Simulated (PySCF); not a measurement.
**C7H8O: runs on many settings**

Aim: see how C7H8O (`O=C[C@]12C[C@@H]3[C@H](C1)[C@@H]32`) answers to the choice of functional, basis, grid and SCF options, and what happens with inputs that are wrong on purpose.

Computed with PySCF 2.14.0, with density-fitted response routines of our own, on a single molecule in the gas phase. Atoms are numbered from 0 throughout.

## Step 1: The starting structure

16 atoms, charge 0, multiplicity 1; geometry from: GFN2-xTB.

Bonds of the start (Å): O0–C1 1.20, C1–C2 1.48, C2–C3 1.55, C3–C4 1.52, C4–C5 1.52, C5–C6 1.51, C5–C7 1.50, C6–C2 1.55, C7–C2 1.56, C7–C4 1.50, C1–H8 1.11, C3–H9 1.09, C3–H10 1.09, C4–H11 1.08, C5–H12 1.08, C6–H13 1.09, C6–H14 1.09, C7–H15 1.07.

## Step 2: Indirect couplings: HF/cc-pVDZ

What the job is given:

```
{"job": {"kind": "j", "xc": "HF", "basis": "cc-pVDZ", "scf": {"guess": "1e", "max_cycle": 56}}, "charge": 0, "multiplicity": 1}
O      2.665276    -0.009696    -1.270893
C      1.941694    -0.572516    -0.495095
C      0.565671    -0.173122    -0.136845
C      0.227094     0.256547     1.309370
C     -0.923020     1.019592     0.684477
C     -1.459930     0.163576    -0.448385
C     -0.624037    -1.099539    -0.480655
C     -0.259302     1.037424    -0.660811
H      2.273929    -1.489138     0.039606
H      0.977875     0.923446     1.728600
H     -0.002470    -0.540493     2.017051
H     -1.505193     1.794381     1.152634
H     -2.452998     0.284059    -0.845425
H     -0.546985    -1.514975    -1.483434
H     -0.852999    -1.890370     0.234312
H     -0.032204     1.819769    -1.355919
```

Method: HF/cc-pVDZ indirect spin-spin coupling, non-relativistic, gas phase.

The run is started by

```
$ OMP_NUM_THREADS=1 python probes_run.py task.json out
```

This one command runs all jobs of the session in turn.

The program printed:

```text
final grid: 132640 points
cycle   1  E = -252.8570877075  dE =  2.092e+01  |g| = 1.036e+01  |ddm| = 1.458e+02
cycle   2  E = -242.0799323665  dE =  1.078e+01  |g| = 1.347e+01  |ddm| = 1.434e+02
cycle   3  E = -309.7131756607  dE = -6.763e+01  |g| = 8.845e+00  |ddm| = 5.093e+01
cycle   4  E = -342.4274109110  dE = -3.271e+01  |g| = 2.890e+00  |ddm| = 1.704e+01
cycle   5  E = -344.2509779553  dE = -1.824e+00  |g| = 1.065e+00  |ddm| = 5.937e+00
cycle   6  E = -344.4904167152  dE = -2.394e-01  |g| = 2.333e-01  |ddm| = 1.778e+00
cycle   7  E = -344.5036885034  dE = -1.327e-02  |g| = 9.798e-02  |ddm| = 4.862e-01
cycle   8  E = -344.5065948233  dE = -2.906e-03  |g| = 1.918e-02  |ddm| = 2.050e-01
cycle   9  E = -344.5068043757  dE = -2.096e-04  |g| = 9.009e-03  |ddm| = 5.597e-02
cycle  10  E = -344.5068457130  dE = -4.134e-05  |g| = 3.873e-03  |ddm| = 2.511e-02
cycle  11  E = -344.5068523058  dE = -6.593e-06  |g| = 1.365e-03  |ddm| = 1.120e-02
cycle  12  E = -344.5068530137  dE = -7.080e-07  |g| = 3.754e-04  |ddm| = 3.642e-03
cycle  13  E = -344.5068530962  dE = -8.248e-08  |g| = 1.209e-04  |ddm| = 1.273e-03
cycle  14  E = -344.5068531059  dE = -9.706e-09  |g| = 3.841e-05  |ddm| = 4.110e-04
cycle  15  E = -344.5068531067  dE = -7.932e-10  |g| = 1.066e-05  |ddm| = 1.320e-04
converged SCF energy = -344.5068531067

Indirect spin-spin couplings (Hz)
  i      j    bonds     total        FC       PSO       DSO        SD
  0 O    1 C    1    -48.637   -68.922    20.356    -0.072         -
  0 O    2 C    2      9.088     7.437     1.637     0.014         -
  0 O    3 C    3     -9.829    -9.738    -0.121     0.031         -
  0 O    4 C    4      1.173     1.177    -0.041     0.038         -
  0 O    5 C    4      1.166     1.170    -0.041     0.037         -
  0 O    6 C    3     -9.916    -9.820    -0.127     0.031         -
  0 O    7 C    3     -1.868    -2.010     0.150    -0.008         -
  0 O    8 H    2     15.349    11.695     3.285     0.370         -
  0 O    9 H    4      1.612     1.634    -0.068     0.045         -
  0 O   10 H    4      1.349     1.104     0.057     0.188         -
  0 O   11 H    5     -0.756    -0.834    -0.084     0.162         -
  0 O   12 H    5     -0.774    -0.851    -0.084     0.161         -
  0 O   13 H    4      1.600     1.626    -0.070     0.044         -
  0 O   14 H    4      1.345     1.103     0.054     0.188         -
  0 O   15 H    4      0.432     0.330     0.143    -0.041         -
  1 C    2 C    1     90.561    92.162    -1.941     0.340         -
  1 C    3 C    2    -12.035   -11.928    -0.153     0.046         -
  1 C    4 C    3      6.114     6.120     0.052    -0.059         -
  1 C    5 C    3      6.075     6.081     0.052    -0.058         -
  1 C    6 C    2    -12.157   -12.052    -0.151     0.047         -
  1 C    7 C    2     -5.925    -5.788    -0.161     0.025         -
  1 C    8 H    1    206.059   206.370    -1.412     1.100         -
  1 C    9 H    3      4.323     4.174    -0.033     0.183         -
  1 C   10 H    3      1.172     1.252    -0.039    -0.041         -
  1 C   11 H    4      1.304     1.412     0.242    -0.351         -
  1 C   12 H    4      1.267     1.375     0.242    -0.350         -
  1 C   13 H    3      4.350     4.196    -0.035     0.188         -
  1 C   14 H    3      1.180     1.260    -0.038    -0.042         -
  1 C   15 H    3      0.675     0.841    -0.082    -0.085         -
  2 C    3 C    1     64.813    64.226     0.283     0.305         -
  2 C    4 C    2    -16.744   -16.892     0.040     0.108         -
  2 C    5 C    2    -16.742   -16.890     0.040     0.108         -
  2 C    6 C    1     64.693    64.099     0.289     0.305         -
  2 C    7 C    1     81.102    79.817     0.963     0.322         -
  2 C    8 H    2     15.005    15.257    -0.331     0.079         -
  2 C    9 H    2     -8.606    -8.800     0.126     0.068         -
  2 C   10 H    2     -7.902    -8.051     0.156    -0.007         -
  2 C   11 H    3      7.592     7.755     0.353    -0.515         -
  2 C   12 H    3      7.585     7.747     0.353    -0.515         -
  2 C   13 H    2     -8.581    -8.776     0.127     0.068         -
  2 C   14 H    2     -7.908    -8.059     0.158    -0.007         -
  2 C   15 H    2     -2.366    -2.549     0.382    -0.200         -
  3 C    4 C    1     80.616    80.341     0.009     0.266         -
  3 C    5 C    2      0.011     0.062    -0.059     0.008         -
  3 C    6 C    2     -9.330    -9.288    -0.093     0.051         -
  3 C    7 C    2    -19.187   -19.118    -0.126     0.057         -
  3 C    8 H    3      3.707     3.685    -0.029     0.051         -
  3 C    9 H    1    175.559   174.291     0.276     0.992         -
  3 C   10 H    1    169.863   168.671     0.198     0.994         -
  3 C   11 H    2     -2.764    -2.709     0.238    -0.292         -
  3 C   12 H    3     -0.135     0.041     0.322    -0.499         -
  3 C   13 H    3      6.208     6.355     0.318    -0.466         -
  3 C   14 H    3      3.919     3.844    -0.084     0.159         -
  3 C   15 H    3      2.027     2.204     0.252    -0.429         -
  4 C    5 C    1     50.511    51.063    -0.818     0.266         -
  4 C    6 C    2     -0.031     0.022    -0.061     0.008         -
  4 C    7 C    1     41.427    41.923    -0.764     0.268         -
  4 C    8 H    4     -1.179    -1.133     0.278    -0.323         -
  4 C    9 H    2    -10.293   -10.430     0.176    -0.039         -
  4 C   10 H    2     -7.931    -8.018     0.210    -0.123         -
  4 C   11 H    1    189.408   188.431    -0.106     1.084         -
  4 C   12 H    2     -1.856    -1.797     0.183    -0.241         -
  4 C   13 H    3      7.990     8.173     0.332    -0.516         -
  4 C   14 H    3      1.291     1.281     0.144    -0.134         -
  4 C   15 H    2     -5.607    -5.495     0.272    -0.384         -
  5 C    6 C    1     80.677    80.404     0.007     0.266         -
  5 C    7 C    1     41.714    42.213    -0.767     0.268         -
  5 C    8 H    4     -1.183    -1.137     0.277    -0.323         -
  5 C    9 H    3      7.934     8.118     0.332    -0.515         -
  5 C   10 H    3      1.265     1.256     0.146    -0.137         -
  5 C   11 H    2     -1.806    -1.747     0.183    -0.242         -
  5 C   12 H    1    189.375   188.399    -0.108     1.083         -
  5 C   13 H    2    -10.257   -10.394     0.177    -0.041         -
  5 C   14 H    2     -7.964    -8.050     0.209    -0.122         -
  5 C   15 H    2     -5.546    -5.433     0.273    -0.386         -
  6 C    7 C    2    -19.100   -19.029    -0.126     0.056         -
  6 C    8 H    3      3.755     3.732    -0.029     0.052         -
  6 C    9 H    3      6.233     6.380     0.319    -0.466         -
  6 C   10 H    3      3.896     3.821    -0.084     0.158         -
  6 C   11 H    3     -0.109     0.068     0.322    -0.499         -
  6 C   12 H    2     -2.772    -2.717     0.238    -0.293         -
  6 C   13 H    1    175.430   174.162     0.276     0.992         -
  6 C   14 H    1    169.892   168.698     0.200     0.994         -
  6 C   15 H    3      2.033     2.211     0.253    -0.431         -
  7 C    8 H    3      7.707     7.856     0.219    -0.368         -
  7 C    9 H    3      4.342     4.403     0.004    -0.066         -
  7 C   10 H    3     13.964    14.191     0.288    -0.515         -
  7 C   11 H    2     -6.346    -6.237     0.223    -0.332         -
  7 C   12 H    2     -6.329    -6.219     0.222    -0.332         -
  7 C   13 H    3      4.298     4.361     0.006    -0.069         -
  7 C   14 H    3     14.013    14.240     0.288    -0.515         -
  7 C   15 H    1    200.509   199.929    -0.545     1.125         -
  8 H    9 H    4     -0.711    -0.709     0.157    -0.160         -
  8 H   10 H    4     -0.415    -0.573    -0.228     0.386         -
  8 H   11 H    5      0.348     0.761     1.020    -1.433         -
  8 H   12 H    5      0.350     0.762     1.020    -1.432         -
  8 H   13 H    4     -0.707    -0.710     0.147    -0.144         -
  8 H   14 H    4     -0.416    -0.574    -0.228     0.386         -
  8 H   15 H    4     -1.751    -1.169     1.060    -1.642         -
  9 H   10 H    2    -16.059   -15.604     1.700    -2.156         -
  9 H   11 H    3      2.826     3.025     0.529    -0.728         -
  9 H   12 H    4     -1.034    -0.359     1.444    -2.120         -
  9 H   13 H    4     -0.360     0.270     1.423    -2.052         -
  9 H   14 H    4     -1.102    -0.618     1.078    -1.562         -
  9 H   15 H    4     -0.795    -0.494     0.583    -0.884         -
 10 H   11 H    3     -0.114     0.334     0.919    -1.367         -
 10 H   12 H    4     -0.428     0.048     1.010    -1.486         -
 10 H   13 H    4     -1.099    -0.616     1.075    -1.558         -
 10 H   14 H    4     -0.367    -0.990    -1.272     1.894         -
 10 H   15 H    4      1.079     1.858     1.579    -2.358         -
 11 H   12 H    3      3.072     3.208     0.444    -0.581         -
 11 H   13 H    4     -1.025    -0.349     1.445    -2.121         -
 11 H   14 H    4     -0.431     0.044     1.008    -1.482         -
 11 H   15 H    3      3.762     4.164     0.799    -1.201         -
 12 H   13 H    3      2.813     3.015     0.534    -0.736         -
 12 H   14 H    3     -0.108     0.340     0.918    -1.366         -
 12 H   15 H    3      3.703     4.108     0.803    -1.207         -
 13 H   14 H    2    -16.129   -15.677     1.697    -2.149         -
 13 H   15 H    4     -0.793    -0.487     0.594    -0.900         -
 14 H   15 H    4      1.130     1.909     1.580    -2.360         -
```

Run time: 15 s. Hardware: 1 thread of Arm Neoverse V2, shared host; peak memory 0.68 GiB.

It converged, yet the result is unsound: Hartree-Fock couplings across multiple bonds can't be trusted.

## Step 3: NMR shieldings: PBE0/pcSseg-1

Settings changed since step 2:

```diff
@@ -1,2 +1,2 @@
-{"job": {"kind": "j", "xc": "HF", "basis": "cc-pVDZ", "scf": {"guess": "1e", "max_cycle": 56}}, "charge": 0, "multiplicity": 1}
+{"job": {"kind": "nmr", "xc": "PBE0", "basis": "pcSseg-1", "pop": false, "scf": {"max_cycle": 74}}, "charge": 0, "multiplicity": 2}
 O      2.665276    -0.009696    -1.270893
```

With the program's defaults for keys left out, this is: PBE0/pcSseg-1.

The program printed:

```text
RuntimeError: Electron number 58 and spin 1 are not consistent
Note mol.spin = 2S = Nalpha - Nbeta, not 2S+1
```

Run time: 0.02 s. Hardware: 1 thread of Arm Neoverse V2, shared host.

Why it failed: Charge and multiplicity don't fit the number of electrons: an even count needs an odd multiplicity, and the reverse. The remedy is to mend the charge or the multiplicity.

## Step 4: Nuclear shieldings: KT2/pcSseg-1

Settings changed since step 3:

```diff
@@ -1,2 +1,2 @@
-{"job": {"kind": "nmr", "xc": "PBE0", "basis": "pcSseg-1", "pop": false, "scf": {"max_cycle": 74}}, "charge": 0, "multiplicity": 2}
+{"job": {"kind": "nmr", "xc": "KT2", "basis": "pcSseg-1", "pop": false, "scf": {"conv": 1e-07, "level_shift": 0.1}}, "charge": 0, "multiplicity": 1}
 O      2.665276    -0.009696    -1.270893
```

Method: GIAO KT2/pcSseg-1 NMR shielding, non-relativistic, gas phase.

The program printed:

```text
final grid: 132640 points
cycle   1  E = -352.4278092903  dE =  1.417e+00  |g| = 8.958e-01  |ddm| = 3.795e+00
cycle   2  E = -351.8456274295  dE =  5.822e-01  |g| = 1.917e+00  |ddm| = 3.568e+00
cycle   3  E = -352.5711710452  dE = -7.255e-01  |g| = 3.081e-01  |ddm| = 2.362e+00
cycle   4  E = -352.5929413566  dE = -2.177e-02  |g| = 8.960e-02  |ddm| = 4.655e-01
cycle   5  E = -352.5947381581  dE = -1.797e-03  |g| = 1.292e-02  |ddm| = 1.156e-01
cycle   6  E = -352.5947664573  dE = -2.830e-05  |g| = 8.329e-03  |ddm| = 1.894e-02
cycle   7  E = -352.5947798666  dE = -1.341e-05  |g| = 2.524e-03  |ddm| = 6.107e-03
cycle   8  E = -352.5947811293  dE = -1.263e-06  |g| = 7.412e-04  |ddm| = 2.068e-03
cycle   9  E = -352.5947812558  dE = -1.264e-07  |g| = 1.275e-04  |ddm| = 8.568e-04
cycle  10  E = -352.5947812591  dE = -3.358e-09  |g| = 3.872e-05  |ddm| = 1.388e-04
level shift removed, Fock matrix diagonalised once more
converged SCF energy = -352.5947812591

GIAO shielding tensors (ppm)
atom      isotropic    diamagn.    paramagn.     s11        s22        s33       span
  0 O     -294.550     398.343    -692.893   -852.905   -389.973    359.228   1212.133
  1 C       -6.441     241.974    -248.415    -99.134     -6.711     86.521    185.655
  2 C      125.252     255.285    -130.033     97.805    123.121    154.830     57.025
  3 C      141.201     245.515    -104.313    118.603    147.005    157.997     39.394
  4 C      168.747     250.510     -81.763    135.668    157.836    212.737     77.069
  5 C      168.639     250.461     -81.823    135.863    157.665    212.388     76.525
  6 C      141.202     245.589    -104.387    118.575    147.127    157.904     39.330
  7 C      150.218     245.570     -95.352     98.234    142.690    209.730    111.495
  8 H       21.806      26.432      -4.625     18.320     20.527     26.572      8.251
  9 H       28.744      29.786      -1.042     26.242     27.064     32.926      6.684
 10 H       29.363      29.101       0.262     24.893     26.065     37.131     12.238
 11 H       29.865      31.892      -2.027     24.419     26.290     38.887     14.468
 12 H       29.855      31.882      -2.027     24.426     26.270     38.870     14.444
 13 H       28.755      29.801      -1.046     26.261     27.065     32.940      6.678
 14 H       29.368      29.113       0.255     24.898     26.086     37.121     12.222
 15 H       28.277      33.764      -5.488     24.940     25.099     34.790      9.850
```

It took 27 s on 1 thread of Arm Neoverse V2, shared host; peak memory 0.64 GiB.

The references, computed at this level on geometries of the same kind, shield at (ppm): ¹H TMS 31.62, ¹³C TMS 185.6, ¹⁷O H2O 332.3. Their shielding less the atom's gives the shift. The references are single molecules in the gas phase, so shifts against H2O, NH3, PH3, H3PO4 or CFCl3 are not on the usual liquid scales and can be off by tens of ppm. Atoms listed in one row are averaged.

```csv
atoms,environment,σ (ppm),δ (ppm)
C1,aldehyde carbonyl carbon,-6.4,192.0
C2,quaternary sp3 carbon α to a carbonyl,125.3,60.3
"C3, C6",sp3 CH2 in a ring,141.2,44.4
C7,three-membered-ring carbon,150.2,35.4
"C4, C5",three-membered-ring carbon,168.7,16.9
H8,hydrogen on an aldehyde carbonyl carbon,21.81,9.82
H15,hydrogen on a three-membered-ring carbon,28.28,3.35
"H9, H13",hydrogen on an sp3 CH2 in a ring,28.75,2.87
"H10, H14",hydrogen on an sp3 CH2 in a ring,29.37,2.26
"H11, H12",hydrogen on a three-membered-ring carbon,29.86,1.76
O0,aldehyde oxygen,-294.6,626.9
```

Ring of atoms C2, C3, C4, C7: NICS(0) -8.8, NICS(1) -5.7, NICS(1)zz -2.3 ppm (means of both faces; NICS(1) differs between them: -10.6 and -0.9). The ring holds saturated atoms, so no π current runs round it: these values come from its σ bonds, any local π bonds and neighbouring rings, and say nothing of aromaticity.

The two faces differ (NICS(1)zz -6.5 and 2.0 ppm, in the same order).

Ring of atoms C2, C5, C6, C7: NICS(0) -8.8, NICS(1) -5.8, NICS(1)zz -2.3 ppm (means of both faces; NICS(1) differs between them: -0.9 and -10.6). The ring holds saturated atoms, so no π current runs round it: these values come from its σ bonds, any local π bonds and neighbouring rings, and say nothing of aromaticity.

The two faces differ (NICS(1)zz 2.0 and -6.6 ppm, in the same order).

Ring of atoms C4, C5, C7: NICS(0) -38.6, NICS(1) -8.9, NICS(1)zz -28.7 ppm (means of both faces). The ring holds saturated atoms, so no π current runs round it: these values come from its σ bonds, any local π bonds and neighbouring rings, and say nothing of aromaticity.

In rings of three or four atoms NICS is ruled by the nearby σ bonds, so it says little on aromaticity.

## Step 5: Nuclear shieldings: BP86/3-21G

Settings changed since step 4:

```diff
@@ -1,2 +1,2 @@
-{"job": {"kind": "nmr", "xc": "KT2", "basis": "pcSseg-1", "pop": false, "scf": {"conv": 1e-07, "level_shift": 0.1}}, "charge": 0, "multiplicity": 1}
+{"job": {"kind": "nmr", "xc": "BP86", "basis": "3-21G", "pop": false}, "charge": 0, "multiplicity": 1}
 O      2.665276    -0.009696    -1.270893
```

Level: GIAO BP86/3-21G NMR shielding, non-relativistic, gas phase.

The program printed:

```text
coarse grid: 13648 points
cycle   1  E = -344.5687790429  dE =  1.253e+00  |g| = 8.260e-01  |ddm| = 4.502e+00
cycle   2  E = -343.6714936189  dE =  8.973e-01  |g| = 2.182e+00  |ddm| = 4.132e+00
cycle   3  E = -344.6946861552  dE = -1.023e+00  |g| = 2.741e-01  |ddm| = 3.442e+00
cycle   4  E = -344.7104777772  dE = -1.579e-02  |g| = 1.260e-01  |ddm| = 6.504e-01
cycle   5  E = -344.7142404453  dE = -3.763e-03  |g| = 2.256e-02  |ddm| = 2.496e-01
cycle   6  E = -344.7143651985  dE = -1.248e-04  |g| = 5.941e-03  |ddm| = 3.053e-02
cycle   7  E = -344.7143735915  dE = -8.393e-06  |g| = 8.949e-04  |ddm| = 1.088e-02
final grid: 132640 points
cycle   8  E = -344.7494997987  dE = -3.126e-05  |g| = 8.623e-03  |ddm| = 4.389e-02
cycle   9  E = -344.7494223755  dE =  7.742e-05  |g| = 2.092e-02  |ddm| = 3.722e-02
cycle  10  E = -344.7495135639  dE = -9.119e-05  |g| = 3.867e-03  |ddm| = 2.749e-02
cycle  11  E = -344.7495169554  dE = -3.392e-06  |g| = 4.082e-04  |ddm| = 5.468e-03
cycle  12  E = -344.7495170361  dE = -8.072e-08  |g| = 1.356e-04  |ddm| = 1.206e-03
cycle  13  E = -344.7495170406  dE = -4.424e-09  |g| = 2.868e-05  |ddm| = 2.014e-04
cycle  14  E = -344.7495170408  dE = -2.087e-10  |g| = 7.761e-06  |ddm| = 5.457e-05
converged SCF energy = -344.7495170408

GIAO shielding tensors (ppm)
atom      isotropic    diamagn.    paramagn.     s11        s22        s33       span
  0 O     -268.189     395.696    -663.885   -862.870   -332.739    391.041   1253.910
  1 C       31.236     240.098    -208.862    -50.669     24.978    119.400    170.068
  2 C      151.244     237.406     -86.162    131.399    146.977    175.357     43.958
  3 C      165.006     237.294     -72.288    145.963    170.354    178.701     32.739
  4 C      186.982     250.408     -63.426    159.567    178.477    222.901     63.334
  5 C      186.899     250.374     -63.474    159.718    178.365    222.615     62.898
  6 C      164.994     237.321     -72.327    145.929    170.398    178.655     32.727
  7 C      171.410     246.264     -74.853    127.858    167.275    219.097     91.239
  8 H       22.464      25.012      -2.548     17.583     21.271     28.538     10.954
  9 H       30.022      29.501       0.521     27.416     27.623     35.027      7.611
 10 H       30.366      27.964       2.403     25.612     27.132     38.355     12.742
 11 H       31.476      33.048      -1.572     26.408     27.644     40.375     13.967
 12 H       31.467      33.033      -1.566     26.413     27.627     40.361     13.949
 13 H       30.031      29.500       0.531     27.430     27.627     35.036      7.606
 14 H       30.370      27.966       2.404     25.620     27.147     38.344     12.724
 15 H       29.749      32.774      -3.025     26.178     26.746     36.324     10.146
```

Run time: 9.7 s. Hardware: 1 thread of Arm Neoverse V2, shared host.

This run: δ C1 174.3, C2 54.3, C3 40.5, C7 34.1, H8 10.70, H15 3.42 ppm (means over like atoms).

(Continued in part 2 of 2.)
